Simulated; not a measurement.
# Cl₂GaHO + H₂: a complex and its separated parts

The complex below is one end of an elementary step. How strongly is it bound against its free parts?

Computed with an electronic-structure code, Gaussian basis. Level: PBE0-D4/def2-TZVP structures, single points in def2-TZVPP, no counterpoise correction.

Levels: SPW92, PBE-D4, BLYP-D4, r2SCAN-D4, B97M-V, PBE0-D4, B3LYP-D4, r2SCAN0-D4, BHLYP-D4, CAM-B3LYP-D4, wB97X-V, wB97M-V, B2PLYP, PBE-QIDH, RPA on PBE, Hartree-Fock, MP2, CCSD, CCSD(T).

Correlated methods freeze the cores. Filled d shells of the heavier atoms are correlated. B3LYP uses VWN-RPA correlation. B2PLYP carries no dispersion term here.

94 further runs of the same task are left out: 94 set aside as unsound or not needed. Runs told in other sessions of the task aren't counted.

## Step 1: Starting geometry

The complex: 7 atoms, charge 0, spin multiplicity 1.

Atoms are counted from 1 here; the program's logs count them from 0.

Bond lengths: Ga1–O2 1.767 Å, Ga1–Cl3 2.127 Å, Ga1–Cl4 2.112 Å, O2–H7 0.961 Å, H5–H6 0.751 Å. Angles: O2–Ga1–Cl3 120.7°, O2–Ga1–Cl4 118.8°, Cl3–Ga1–Cl4 120.3°, Ga1–O2–H7 112.8°.

As a file:

```mol
Cl2GaH3O
  3D, bonds by distance, orders not assigned

  7  5  0  0  0  0  0  0  0  0999 V2000
   -0.3406    0.6654   -0.2330 Ga  0  0
    1.4049    0.7265   -0.5030 O   0  0
   -1.6225   -0.3031   -1.6265 Cl  0  0
   -1.1511    1.7063    1.4165 Cl  0  0
    0.3709   -1.4183    1.1812 H   0  0
   -0.3352   -1.6474    1.0698 H   0  0
    1.6735    0.2706   -1.3050 H   0  0
  1  2  8  0
  1  3  8  0
  1  4  8  0
  2  7  8  0
  5  6  8  0
M  END
```

Its parts: Cl₂GaHO holds atoms 1, 2, 3, 4, 7; H₂ holds atoms 5, 6. Each part counts its atoms afresh in its own runs.

## Step 2: Relaxing Cl₂GaHO alone

The input, relax-a/in.yaml:

```yaml
crystal:
  periodic: [false, false, false]
  atoms:
    - {symbol: Ga, position_ang: [-0.340562, 0.665357, -0.232971]}
    - {symbol: O, position_ang: [1.404893, 0.726476, -0.502982]}
    - {symbol: Cl, position_ang: [-1.622521, -0.303059, -1.626506]}
    - {symbol: Cl, position_ang: [-1.151100, 1.706341, 1.416503]}
    - {symbol: H, position_ang: [1.673542, 0.270570, -1.304962]}
basis:
  gaussian: {orbitals: def2-TZVP}
hamiltonian: {xc: pbe0, dispersion: d4}
relax: {f_tol: 0.005, max_steps: 200}
```

On the command line:

```bash
$ dft run in.yaml --threads 4 --pin off --events-out ev --progress --plain --max-ram 9574MiB
```

Further steps of the session: Relaxing H₂ alone; SPW92/def2-TZVPP; PBE-D4/def2-TZVPP; BLYP-D4/def2-TZVPP; r2SCAN-D4/def2-TZVPP; B97M-V/def2-TZVPP; PBE0-D4/def2-TZVPP; B3LYP-D4/def2-TZVPP; r2SCAN0-D4/def2-TZVPP; BHLYP-D4/def2-TZVPP; CAM-B3LYP-D4/def2-TZVPP; wB97X-V/def2-TZVPP; wB97M-V/def2-TZVPP; B2PLYP/def2-TZVPP; PBE-QIDH/def2-TZVPP; RPA on PBE/def2-TZVPP; CCSD(T)/def2-TZVPP; Vibrations of Cl₂GaHO; Vibrations of H₂.

What does the calculation give? Wanted: complex less parts, CCSD(T)/def2-TZVPP; with zero-point energy; largest T1 diagnostic.

**Answer**, as computed:

| quantity | value |
| --- | --- |
| complex less parts, CCSD(T)/def2-TZVPP | -0.059 eV |
| with zero-point energy | +0.001 eV |
| largest T1 diagnostic | 0.012 |

What this shows: At CCSD(T) the complex lies 0.059 eV below its parts. The functionals run from PBE-QIDH, off by -0.001 eV, to SPW92, off by -0.094 eV, against CCSD(T). Mean unsigned error by rung: LDA 0.094, GGA 0.018, meta-GGA 0.008, hybrid 0.014, range-separated hybrid 0.011, double hybrid 0.018 eV. The double hybrids carry no dispersion term here, unlike the levels marked D4 or V. PBE-D4 gives a relative energy 0.011 eV too low, an error of 19 % of the reference. No counterpoise was applied, and triple zeta lacks some correlation, so the CCSD(T) reference has a basis error of its own, and close matches with it are partly luck.

Timing: 160 of the runs behind this (inputs of 2 to 7 atoms) took 0.05 to 99 s of wall time each (median 2.1 s), on 4 threads of Arm Neoverse V2. For example: BLYP-D4/def2-TZVPP (7 runs, 2 to 7 atoms), 0.1 to 1.9 s each; BHLYP-D4/def2-TZVPP (7 runs, 2 to 7 atoms), 0.1 to 2.7 s each; r2SCAN-D4/def2-TZVPP (7 runs, 2 to 7 atoms), 0.3 to 4.2 s each; PBE0-D4/def2-TZVP relaxation (4 runs, 2 to 5 atoms), 0.15 to 17 s each; B97M-V/def2-TZVPP (7 runs, 2 to 7 atoms), 0.15 to 9 s each; PBE0-D4/def2-TZVP vibrational analysis (7 runs, 2 to 7 atoms), 0.2 to 99 s each. Each time covers all that its run computed. The hosts were shared, and the program was a development build.
